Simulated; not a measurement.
# Zn4Ge: a trial structure relaxed, part 3 of 4

The task: take a trial cell of Zn4Ge to zero force and stress.

DFT PBE, scalar-relativistic, plane waves, PAW.

### Step 4. Relaxation on the finer mesh

The end of the coarse run is made exact in the group found at a tolerance of 0.06 Å and reduced to its primitive cell.

Contents of input.yaml:

```yaml
crystal:
  lattice:
    - [4.5961591733, 0.0, 0.0]
    - [-2.2980795867, 3.9803906039, 0.0]
    - [0.0, 0.0, 5.3616551276]
  atoms:
    - { symbol: Zn, position: [0.3333333333, 0.6666666667, 0.5] }
    - { symbol: Zn, position: [0.6666666667, 0.3333333333, 0.5] }
    - { symbol: Zn, position: [0.3333333333, 0.6666666667, 0.0] }
    - { symbol: Zn, position: [0.6666666667, 0.3333333333, 0.0] }
    - { symbol: Ge, position: [0.0, 0.0, 0.0] }
basis:
  ecutwfc: 420
kpoints:
  mp_grid: { grid: [12, 12, 8] }
hamiltonian:
  xc: pbe
scf:
  occupations: { method: gaussian, width: 0.1 }
output:
  forces: true
  stress: true
  eigenvalues: true
  write_density: true
  write_potential: true
  elf: true
  volumetric_format: npy
relax:
  adjacent_minimum: "off"
  f_tol: 0.01
  max_steps: 80
  cell: { stress_tol: 0.05 }
```

On the command line:

```
$ dft run input.yaml --threads 1 --pin off --max-ram 2560MiB --backend cpu --events-out ev --progress --plain --runs-dir out
```

The program printed:

```text
Warning: RAYON_NUM_THREADS=1 ignored (pool sized by the plan → 1); use --threads N
Engine: dft, x86_64-unknown-linux-gnu
Pseudopotentials: kind: paw
Pseudopotential: Zn, paw, valence charge 12, recommended cutoff 420 eV (normal), Zn.paw
Pseudopotential: Ge, paw, valence charge 14, recommended cutoff 420 eV (normal), Ge.paw
Functional definition: PBE
  parameter kappa = 0.804
  parameter beta = 0.06672455060314922
  exchange = pbe_x(kappa = kappa, mu = beta*pi^2/3)
  correlation = pbe_c(beta = beta)
Crystal: 5 atoms, lattice volume = 98.089 Å³
Basis set: ecut = 420 eV, 1907 PW (Γ), exchange–correlation on 64×64×72 points (8 copies of the dense FFT grid, shifted against one another)
Bands: 38, of which v1, the nominal top of the filled ones, is band 31 counted from 1 (30 counted from 0)
Symmetry: 24 space group operations
Space group: P6/mmm (ITA 191), of the structure as read, at distance tolerance 4.6e-5 Å
k-points: 95 of 1152
Non-local potential: Zn, projectors of the file, l = 0: 2, l = 1: 2, l = 2: 3, l = 3: 1
Non-local potential: Ge, projectors of the file, l = 0: 2, l = 1: 2, l = 2: 3, l = 3: 1
PAW form: soft (Blöchl's): semilocal exchange-correlation on the pseudo side does not see the compensation charge
PAW one-centre angular grid: Zn, 590 points (default); XC on 64 Gauss nodes
PAW one-centre angular grid: Ge, 590 points (default); XC on 64 Gauss nodes
Initial density: superposition of atomic densities (neutral atoms: chi_scale 0, normalization atom), corrected by the library's trained network
Initial wavefunctions: pseudopotential atomic-orbital guess
Functional: x = pbe(κ = 0.804, μ = 0.2195149727645171), c = pbe(β = 0.06672455060314922)
SCF iter   1: F=—  HF=-17569.590786 eV  |F-HF|=—  |Δ(HF+E_count)|=         —  Δρ=2.53e-3  dr2=1.17e-2  ethr=1.77e-3  ⟨swp⟩=7.3  Hψ=16409  notcnv=0  defer=3
preconditioner: auto → LDOS  [metal: Δε(μ)=0.022 eV  Ē_g=12.830 eV  σ=0.100 eV  W_gap=0.12  n_scr=22 (ndim 8)  ℏωp=29.5 eV  f_vac=0.021  D(μ)=1.14/eV (n_scr^D=2)  β→1.0]
SCF iter   2: F=—  HF=-17569.589028 eV  |F-HF|=—  |Δ(HF+E_count)|=   1.76e-3  Δρ=2.12e-3  dr2=3.44e-3  ethr=1.89e-5  ⟨swp⟩=2.0  Hψ=7322  notcnv=0  defer=8
SCF iter   3: F=—  HF=-17569.588226 eV  |F-HF|=—  |Δ(HF+E_count)|=   8.02e-4  Δρ=1.48e-3  dr2=1.24e-3  ethr=5.54e-6  ⟨swp⟩=2.0  Hψ=6385  notcnv=0  defer=10
SCF iter   4: F=—  HF=-17569.587588 eV  |F-HF|=—  |Δ(HF+E_count)|=   6.38e-4  Δρ=3.04e-4  dr2=5.23e-5  ethr=1.99e-6  ⟨swp⟩=2.0  Hψ=5260  notcnv=0  defer=10
SCF iter   5: F=—  HF=-17569.587556 eV  |F-HF|=—  |Δ(HF+E_count)|=   3.26e-5  Δρ=6.32e-5  dr2=3.29e-6  ethr=8.44e-8  ⟨swp⟩=2.0  Hψ=6375  notcnv=0  defer=10
SCF iter   6: F=—  HF=-17569.587556 eV  |F-HF|=—  |Δ(HF+E_count)|=   1.77e-8  Δρ=1.38e-5  dr2=1.63e-7  ethr=5.31e-9  ⟨swp⟩=2.0  Hψ=6382  notcnv=0  defer=10
SCF iter   7: F=-17569.587556 eV  HF=-17569.587556 eV  |F-HF|=1.16e-7  |Δ(HF+E_count)|=   9.27e-8  Δρ=1.26e-5  dr2=9.79e-8  ethr=1.61e-10  ⟨swp⟩=12.3  Hψ=27902  notcnv=0
SCF 1 converged in 7 iterations: F = -17569.587556 eV  dr2 = 9.79e-8
relax step   1: F+E_penalty+E_count = -17569.58755580 eV  Δ(F+E_penalty+E_count) = +0.000e0 eV  max|allowed force component| = 3.701e-17 eV/Å  Δτ_max = 0.0000 Å  P = +0.028 GPa  Ω = 98.089 Å³  (7 SCF iters, dr2 threshold 1.00e-7 eV, accepted)
Crystal: 5 atoms, lattice volume = 97.838 Å³
Initial density: handed on by an earlier stage of this run
Initial wavefunctions: those handed on with the density
iter 1 solved again at ethr=6.83e-7 eV; its pass at ethr=3.10e-3 eV (dr2=4.23e-4 eV) is discarded
SCF iter   1: F=—  HF=-17569.594900 eV  |F-HF|=—  |Δ(HF+E_count)|=         —  Δρ=4.93e-4  dr2=3.67e-4  ethr=6.83e-7  ⟨swp⟩=2.1  Hψ=19280  notcnv=0
preconditioner: auto → LDOS  [metal: Δε(μ)=0.046 eV  Ē_g=12.824 eV  σ=0.100 eV  W_gap=0.24  n_scr=22 (ndim 8)  ℏωp=29.6 eV  f_vac=0.020  D(μ)=1.34/eV (n_scr^D=8)  β→1.0]
SCF iter   2: F=—  HF=-17569.594840 eV  |F-HF|=—  |Δ(HF+E_count)|=   5.91e-5  Δρ=3.46e-4  dr2=6.87e-5  ethr=5.91e-7  ⟨swp⟩=2.0  Hψ=5714  notcnv=0
SCF iter   3: F=—  HF=-17569.594848 eV  |F-HF|=—  |Δ(HF+E_count)|=   7.82e-6  Δρ=3.53e-4  dr2=7.10e-5  ethr=1.11e-7  ⟨swp⟩=2.0  Hψ=5948  notcnv=0
SCF iter   4: F=—  HF=-17569.594817 eV  |F-HF|=—  |Δ(HF+E_count)|=   3.12e-5  Δρ=1.43e-4  dr2=1.16e-5  ethr=1.11e-7  ⟨swp⟩=2.0  Hψ=4774  notcnv=0
SCF iter   5: F=—  HF=-17569.594811 eV  |F-HF|=—  |Δ(HF+E_count)|=   5.82e-6  Δρ=3.14e-5  dr2=5.49e-7  ethr=1.88e-8  ⟨swp⟩=2.0  Hψ=5319  notcnv=0
SCF iter   6: F=-17569.594811 eV  HF=-17569.594811 eV  |F-HF|=1.72e-8  |Δ(HF+E_count)|=   2.68e-7  Δρ=4.38e-6  dr2=1.05e-8  ethr=8.06e-10  ⟨swp⟩=9.1  Hψ=25643  notcnv=0
SCF 2 converged in 6 iterations: F = -17569.594811 eV  dr2 = 1.05e-8
  Residual-converged pass: ⟨swp⟩=1.0  Hψ=3991  notcnv=0  max |occ|·‖R‖ = 7.1e-9 eV (tolerance 1.0e-8 eV)  dr2=1.05e-8  dr2_onsite=1.00e-8  max |Δocc| = 1.3e-10
relax step   2: F+E_penalty+E_count = -17569.59481096 eV  Δ(F+E_penalty+E_count) = -7.255e-3 eV  max|allowed force component| = 8.373e-17 eV/Å  Δτ_max = 0.0000 Å  P = +0.010 GPa  Ω = 97.838 Å³  energy of the carried Pulay correction = +9.101e-5 eV  (6 SCF iters, dr2 threshold 5.00e-7 eV, accepted)
Crystal: 5 atoms, lattice volume = 97.203 Å³
iter 1 solved again at ethr=3.17e-6 eV; its pass at ethr=3.10e-3 eV (dr2=1.96e-3 eV) is discarded
SCF iter   1: F=—  HF=-17569.601118 eV  |F-HF|=—  |Δ(HF+E_count)|=         —  Δρ=1.11e-3  dr2=1.91e-3  ethr=3.17e-6  ⟨swp⟩=2.0  Hψ=20442  notcnv=0
preconditioner: auto → LDOS  [metal: Δε(μ)=0.032 eV  Ē_g=12.831 eV  σ=0.100 eV  W_gap=0.18  n_scr=22 (ndim 8)  ℏωp=29.7 eV  f_vac=0.020  D(μ)=1.59/eV (n_scr^D=8)  β→1.0]
SCF iter   2: F=—  HF=-17569.600826 eV  |F-HF|=—  |Δ(HF+E_count)|=   2.92e-4  Δρ=8.73e-4  dr2=4.24e-4  ethr=3.08e-6  ⟨swp⟩=2.0  Hψ=5801  notcnv=0
SCF iter   3: F=—  HF=-17569.600848 eV  |F-HF|=—  |Δ(HF+E_count)|=   2.20e-5  Δρ=8.44e-4  dr2=3.88e-4  ethr=6.83e-7  ⟨swp⟩=3.0  Hψ=6884  notcnv=0
SCF iter   4: F=—  HF=-17569.600640 eV  |F-HF|=—  |Δ(HF+E_count)|=   2.08e-4  Δρ=3.84e-5  dr2=1.04e-6  ethr=6.26e-7  ⟨swp⟩=2.0  Hψ=5747  notcnv=0
SCF iter   5: F=-17569.600640 eV  HF=-17569.600640 eV  |F-HF|=1.73e-7  |Δ(HF+E_count)|=   2.10e-7  Δρ=9.76e-6  dr2=6.96e-8  ethr=8.06e-10  ⟨swp⟩=11.8  Hψ=35282  notcnv=0
SCF 3 converged in 5 iterations: F = -17569.600640 eV  dr2 = 6.96e-8
relax step   3: F+E_penalty+E_count = -17569.60064006 eV  Δ(F+E_penalty+E_count) = -5.829e-3 eV  max|allowed force component| = 7.401e-17 eV/Å  Δτ_max = 0.0000 Å  P = +0.128 GPa  Ω = 97.203 Å³  energy of the carried Pulay correction = +3.255e-4 eV  (5 SCF iters, dr2 threshold 5.00e-7 eV, accepted)
Crystal: 5 atoms, lattice volume = 97.646 Å³
iter 1 solved again at ethr=8.92e-8 eV; its pass at ethr=3.10e-3 eV (dr2=5.53e-5 eV) is discarded
SCF iter   1: F=—  HF=-17569.600541 eV  |F-HF|=—  |Δ(HF+E_count)|=         —  Δρ=2.97e-4  dr2=5.70e-5  ethr=8.92e-8  ⟨swp⟩=3.1  Hψ=18749  notcnv=0
preconditioner: auto → LDOS  [metal: Δε(μ)=0.033 eV  Ē_g=12.819 eV  σ=0.100 eV  W_gap=0.18  n_scr=22 (ndim 8)  ℏωp=29.6 eV  f_vac=0.020  D(μ)=1.58/eV (n_scr^D=8)  β→1.0]
SCF iter   2: F=—  HF=-17569.600571 eV  |F-HF|=—  |Δ(HF+E_count)|=   3.05e-5  Δρ=4.47e-4  dr2=1.05e-4  ethr=8.92e-8  ⟨swp⟩=3.1  Hψ=7989  notcnv=0
SCF iter   3: F=—  HF=-17569.600522 eV  |F-HF|=—  |Δ(HF+E_count)|=   4.93e-5  Δρ=7.78e-5  dr2=3.43e-6  ethr=8.92e-8  ⟨swp⟩=2.0  Hψ=6072  notcnv=0
SCF iter   4: F=—  HF=-17569.600518 eV  |F-HF|=—  |Δ(HF+E_count)|=   4.48e-6  Δρ=7.96e-6  dr2=4.30e-8  ethr=5.53e-9  ⟨swp⟩=2.0  Hψ=5944  notcnv=0
SCF iter   5: F=—  HF=-17569.600518 eV  |F-HF|=—  |Δ(HF+E_count)|=   1.42e-8  Δρ=1.15e-5  dr2=7.43e-8  ethr=6.56e-11  ⟨swp⟩=10.3  Hψ=29048  notcnv=0
SCF iter   6: F=-17569.600518 eV  HF=-17569.600518 eV  |F-HF|=1.25e-9  |Δ(HF+E_count)|=   3.50e-8  Δρ=9.46e-7  dr2=4.97e-10  ethr=6.56e-11  ⟨swp⟩=6.7  Hψ=25107  notcnv=0
SCF 4 converged in 6 iterations: F = -17569.600518 eV  dr2 = 4.97e-10
relax step   4: F+E_penalty+E_count = -17569.60051759 eV  Δ(F+E_penalty+E_count) = +1.225e-4 eV  max|allowed force component| = 6.985e-17 eV/Å  Δτ_max = 0.0000 Å  P = -0.093 GPa  Ω = 97.646 Å³  energy of the carried Pulay correction = +1.553e-4 eV  (6 SCF iters, dr2 threshold 4.07e-8 eV, accepted)
Crystal: 5 atoms, lattice volume = 97.461 Å³
iter 1 solved again at ethr=1.56e-8 eV; its pass at ethr=3.10e-3 eV (dr2=9.64e-6 eV) is discarded
SCF iter   1: F=—  HF=-17569.600651 eV  |F-HF|=—  |Δ(HF+E_count)|=         —  Δρ=1.26e-4  dr2=1.04e-5  ethr=1.56e-8  ⟨swp⟩=3.3  Hψ=19010  notcnv=0
preconditioner: auto → LDOS  [metal: Δε(μ)=0.032 eV  Ē_g=12.821 eV  σ=0.100 eV  W_gap=0.18  n_scr=22 (ndim 8)  ℏωp=29.6 eV  f_vac=0.020  D(μ)=1.57/eV (n_scr^D=8)  β→1.0]
SCF iter   2: F=—  HF=-17569.600652 eV  |F-HF|=—  |Δ(HF+E_count)|=   1.34e-6  Δρ=1.90e-4  dr2=1.90e-5  ethr=1.56e-8  ⟨swp⟩=3.3  Hψ=8670  notcnv=0
SCF iter   3: F=—  HF=-17569.600643 eV  |F-HF|=—  |Δ(HF+E_count)|=   8.93e-6  Δρ=3.30e-5  dr2=6.16e-7  ethr=1.56e-8  ⟨swp⟩=2.1  Hψ=6284  notcnv=0
SCF iter   4: F=-17569.600643 eV  HF=-17569.600643 eV  |F-HF|=2.33e-8  |Δ(HF+E_count)|=   4.31e-7  Δρ=3.64e-6  dr2=8.62e-9  ethr=4.09e-11  ⟨swp⟩=7.1  Hψ=27603  notcnv=0
SCF 5 converged in 4 iterations: F = -17569.600643 eV  dr2 = 8.62e-9
relax step   5: F+E_penalty+E_count = -17569.60064296 eV  Δ(F+E_penalty+E_count) = -1.254e-4 eV  max|allowed force component| = 4.903e-17 eV/Å  Δτ_max = 0.0000 Å  P = -0.001 GPa  Ω = 97.461 Å³  energy of the carried Pulay correction = +2.263e-4 eV  (4 SCF iters, dr2 threshold 2.54e-8 eV, accepted)
Initial wavefunctions: pseudopotential atomic-orbital guess (no wavefunctions were taken with the density)
iter 1 solved again at ethr=2.13e-7 eV; its pass at ethr=3.10e-3 eV (dr2=1.32e-4 eV) is discarded
SCF iter   1: F=—  HF=-17569.600288 eV  |F-HF|=—  |Δ(HF+E_count)|=         —  Δρ=1.17e-4  dr2=4.62e-7  ethr=2.13e-7  ⟨swp⟩=2.6  Hψ=23913  notcnv=0
preconditioner: auto → LDOS  [metal: Δε(μ)=0.032 eV  Ē_g=12.823 eV  σ=0.100 eV  W_gap=0.18  n_scr=22 (ndim 8)  ℏωp=29.6 eV  f_vac=0.020  D(μ)=1.57/eV (n_scr^D=8)  β→1.0]
SCF iter   2: F=—  HF=-17569.600415 eV  |F-HF|=—  |Δ(HF+E_count)|=   1.27e-4  Δρ=2.18e-5  dr2=2.60e-7  ethr=7.45e-10  ⟨swp⟩=2.1  Hψ=6315  notcnv=0
SCF iter   3: F=—  HF=-17569.600415 eV  |F-HF|=—  |Δ(HF+E_count)|=   6.70e-8  Δρ=2.54e-5  dr2=3.43e-7  ethr=4.19e-10  ⟨swp⟩=2.0  Hψ=6044  notcnv=0
SCF iter   4: F=—  HF=-17569.600414 eV  |F-HF|=—  |Δ(HF+E_count)|=   8.40e-8  Δρ=8.45e-6  dr2=3.77e-8  ethr=4.19e-10  ⟨swp⟩=2.0  Hψ=5456  notcnv=0
SCF iter   5: F=—  HF=-17569.600414 eV  |F-HF|=—  |Δ(HF+E_count)|=   7.98e-9  Δρ=1.52e-6  dr2=1.23e-9  ethr=6.07e-11  ⟨swp⟩=2.0  Hψ=5571  notcnv=0
SCF iter   6: F=-17569.600414 eV  HF=-17569.600414 eV  |F-HF|=6.18e-11  |Δ(HF+E_count)|=  2.04e-10  Δρ=2.67e-7  dr2=3.94e-11  ethr=1.00e-12  ⟨swp⟩=5.1  Hψ=21018  notcnv=0
SCF 6 converged in 6 iterations: F = -17569.600414 eV  dr2 = 3.94e-11
relax step   6: F+E_penalty+E_count = -17569.60041444 eV  Δ(F+E_penalty+E_count) = +2.285e-4 eV  max|allowed force component| = 5.089e-17 eV/Å  Δτ_max = 0.0000 Å  P = +0.001 GPa  Ω = 97.461 Å³  stress off target by 1.44e-3 GPa  SCF on the basis re-selected at this cell (its energy is not comparable with the rows above)  (6 SCF iters)
basis re-selected at this cell: Δ(F+E_penalty+E_count) = +2.285e-4 eV, ΔP = +0.002 GPa vs the last step (what re-selecting the basis moved, of the pressure what is left beyond the Pulay correction that the steps carried, after the strain that the cell walked since its last selection, with what the two solves' SCF thresholds leave and, on support functions, any second-order correction that the steps lacked; it is no measure of the basis error at this ecutwfc). This SCF's stress stands 1.44e-3 GPa from its target on what of the cell is left free (relax.cell.stress_tol is 5.00e-2 GPa) and its largest allowed force component is 5.09e-17 eV/Å (relax.f_tol is 1.00e-2 eV/Å): within both
SCF converged after 6 iterations
Free energy (F): -17569.600414 eV
Harris-Foulkes:  -17569.600414 eV  (|F-HF|=6.18e-11)
Internal energy: -17569.592576 eV  (E = F + TS)
E sigma→0 (E₀):  -17569.596495 eV
Entropy (-TS):   -0.007838 eV (-1.568 meV/atom)
Fermi energy:    8.264985 eV
--- Per-component energies (eV) ---
  E_band       = -77.591993
  E_kinetic    = 631.248624
  E_local      = -9440.140951  (includes V_loc(G=0)·N_el)
  E_nonlocal   = 2859.371272
  E_hartree    = 4009.158935
  E_xc         = -623.551483
  E_vxc        = -270.787829  (∫ρ·V_xc dr)
  E_paw        = -9316.707153  (= ΣΔE_a)
  E_vpaw       = -1875.599282  (= ΣTr[D̂ρ^β])
  E_aug_tail   = -0.001203  (compensation charges beyond the density's cutoff)
  E_ewald      = -5688.970618
  E_smearing   = -0.007838  (= −TS)
  E_closure    = -0.000000  (closes the sum)
  Σ components = -17569.600414   (vs F -17569.600414, Δ=0.00e0)
--- Forces (eV/Å), atoms counted from 1 ---
  atom   1  Zn    -0.00000000     0.00000000    -0.00000000
  atom   2  Zn     0.00000000    -0.00000000     0.00000000
  atom   3  Zn     0.00000000     0.00000000    -0.00000000
  atom   4  Zn    -0.00000000    -0.00000000     0.00000000
  atom   5  Ge     0.00000000    -0.00000000     0.00000000
  max |Σ_I F_I| component: 2.08e-17 eV/Å
--- Stress (GPa, compression-positive) ---
        0.001288       0.000000      -0.000000
        0.000000       0.001288       0.000000
       -0.000000       0.000000       0.001438
  P = ⅓ Tr σ = 0.0013 GPa (0.013 kbar)
--- Band table (eV; the first three rows and the last of 95) ---
  k-point 0: bands = ["-16.5008", "-16.4746", "-16.4746", "-16.4417", "-16.4417", "-2.3613", "0.2015", "0.4835", "0.5233", "0.5233", "0.5719", "0.5719", "0.6723", "0.6723", "0.8894", "0.8894", "0.9558", "1.1011", "1.1011", "1.2530", "1.2530", "1.2658", "1.2658", "1.4554", "1.4554", "1.6751", "3.9022", "5.0591", "7.7338", "7.8048", "7.8048", "8.5245", "8.5245", "8.6657", "11.8864", "12.4277", "12.8832", "12.8832"]
  k-point 1: bands = ["-16.5008", "-16.4746", "-16.4746", "-16.4417", "-16.4417", "-2.3251", "0.2385", "0.5240", "0.5383", "0.5383", "0.5723", "0.5723", "0.6726", "0.6726", "0.8987", "0.8987", "0.9445", "1.1002", "1.1002", "1.2321", "1.2321", "1.2657", "1.2657", "1.4440", "1.4440", "1.6335", "3.3292", "5.5255", "7.8285", "7.8285", "7.9884", "8.6178", "8.6178", "8.7238", "11.7602", "11.9487", "12.5529", "12.5529"]
  k-point 2: bands = ["-16.5007", "-16.4747", "-16.4747", "-16.4417", "-16.4417", "-2.2329", "0.3518", "0.5736", "0.5736", "0.5789", "0.5789", "0.6374", "0.6734", "0.6734", "0.9159", "0.9226", "0.9226", "1.0973", "1.0973", "1.1784", "1.1784", "1.2662", "1.2662", "1.4144", "1.4144", "1.5170", "2.4888", "6.0214", "7.8878", "7.8878", "8.6992", "8.8843", "8.8843", "8.8999", "11.1187", "11.6043", "11.8456", "11.8456"]
  k-point 94: bands = ["-16.4993", "-16.4750", "-16.4750", "-16.4417", "-16.4417", "-0.8625", "0.5054", "0.5054", "0.5473", "0.7349", "0.7640", "0.7640", "0.8160", "0.8458", "0.8458", "0.9756", "0.9756", "1.0376", "1.1039", "1.1039", "1.2011", "1.2641", "1.2641", "1.3399", "1.4139", "1.6264", "2.6823", "2.6823", "4.3136", "4.3136", "6.2694", "11.1625", "11.1625", "11.7101", "11.8050", "14.5283", "14.5283", "15.6615"]
--- Relaxed structure (5 steps of the walk, 5 accepted, 1 SCFs on fresh bases) ---
  F+E_penalty+E_count = -17569.60041444 eV   max|allowed force component| = 5.089e-17 eV/Å   (the final SCF, on the basis selected at the relaxed cell)
  cell:  # Å, volume = 97.4613 Å³
    - [4.637740776500833, 2.912859290529894e-11, -1.2831887080277445e-18]
    - [-2.3188703882756427, 4.016401328602125, 6.415943540208539e-19]
    - [-1.4969053630812957e-18, 1.4927081114309915e-33, 5.232250508090173]
  atoms:
    - { symbol: Zn, position: [0.3333333333333333, 0.6666666666666666, 0.5] }
    - { symbol: Zn, position: [0.6666666666666666, 0.3333333333333333, 0.5] }
    - { symbol: Zn, position: [0.3333333333333333, 0.6666666666666666, 3.248161182095244e-34] }
    - { symbol: Zn, position: [0.6666666666666666, 0.3333333333333333, -3.3703774026776627e-34] }
    - { symbol: Ge, position: [-4.093780194039367e-35, -1.8628398626574928e-34, 0.0] }
```

Wall time 5.4 min (1 thread of Intel Xeon at 2.50GHz (Skylake/Cascade Lake), shared host); peak memory 0.59 GiB.

The steps of the relaxation:

| step | E - E(step 1) (eV/cell) | largest force component (eV/Å) | pressure (GPa) | volume (Å³) |
| --- | --- | --- | --- | --- |
| 1 | 0.0000 | 0.0000 | 0.03 | 98.09 |
| 2 | -0.0073 | 0.0000 | 0.01 | 97.84 |
| 3 | -0.0131 | 0.0000 | 0.13 | 97.20 |
| 4 | -0.0130 | 0.0000 | -0.09 | 97.65 |
| 5 | -0.0131 | 0.0000 | 0.00 | 97.46 |
| 6 | -0.0129 | 0.0000 | 0.00 | 97.46 |

Step 1 is the start. Step 6 repeats the geometry before it on a plane-wave basis chosen anew for that cell, so its energy need not be comparable with the rows above.

|  | before | after | change |
| --- | --- | --- | --- |
| a (Å) | 4.596 | 4.638 | +0.9 % |
| b (Å) | 4.596 | 4.638 | +0.9 % |
| c (Å) | 5.362 | 5.232 | -2.4 % |
| volume (Å³/atom) | 19.62 | 19.49 | -0.6 % |
| shortest distance (Å) | 2.654 | 2.616 | -1.4 % |
| space group (0.01 Å) | P6/mmm | P6/mmm | same |

The run keeps the 24 symmetry operations of the start, so it could not have lowered the symmetry.

Density in a lattice plane of the grid's cell (edges 4.64 and 4.64 Å, at 0.000 of the third edge), which holds Zn and Ge.

Ten even steps from ' ' (0.18 e/Å³) to '@' (56.47 e/Å³):
```
++::                                        ::++
..                                          ....
                                                
                                                
                ..::..                          
              --++++::                          
            ..++**==..                          
            ..----..                            
              ..                                
                                                
                                  ..            
                              ..----..          
                            ..==**++..          
                            ::++++--            
                            ..::..              
                                                
                                                
......                                          
++++::                                        ::
@@**..                                      ..**
```
Columns run along the first of these edges and rows up along the second, over one cell in 24 and 20 even steps from the bottom left corner. Atoms in the plane (fractional): Zn at (0.33, 0.67), Zn at (0.67, 0.33), Ge at (1.00, 1.00).

ELF in the same plane.

Ten even steps from ' ' (0.00) to '@' (0.50):
```
  ..--##%%@@@@##**++======++++**%%@@@@%%**::    
::==##%%@@@@##++==============**%%@@@@%%**--....
**##%%@@%%**====----------====++%%@@@@%%##++==++
%%@@@@%%**====::........::====++%%@@@@%%%%%%%%%%
@@@@%%++==--::          ::--==++%%@@@@@@@@@@@@@@
@@%%**==--::            ::====**%%@@@@@@@@@@@@@@
##**====--..          ..--==++**################
**++====::          ..--====****++++======++++**
++======::..    ..::--====++++================++
++======--::::::--======++======--::::::--======
++++================++++====--::..    ..::======
****++++======++++****====--..          ::====++
##################**++==--..          ..--====**
@@@@@@@@@@@@@@@@%%**====::            ::--==**%%
@@@@@@@@@@@@@@@@%%++==--::          ::--==++%%@@
%%%%%%%%%%%%@@@@%%++====::........::====**%%@@@@
**++==++##%%@@@@%%++====----------====**%%@@%%##
::....--**%%@@@@%%**==============++##@@@@%%##==
      ::**%%@@@@%%**++++======++**##@@@@%%##--..
##    ==##@@@@@@##****++++++****##@@@@@@##==    
```
Columns run along the first of these edges and rows up along the second, over one cell in 24 and 20 even steps from the bottom left corner. Atoms in the plane (fractional): Zn at (0.33, 0.67), Zn at (0.67, 0.33), Ge at (1.00, 1.00).

Both are smooth fields of the valence electrons: close to the nuclei they are not physical.

Outside the cores ELF peaks at 0.50 beside Ge, off the lines to its neighbours, 1.2 Å from Ge; 0.50 on the Ge–Zn line, 1.2 Å from Ge.

(Continued in part 4 of 4.)
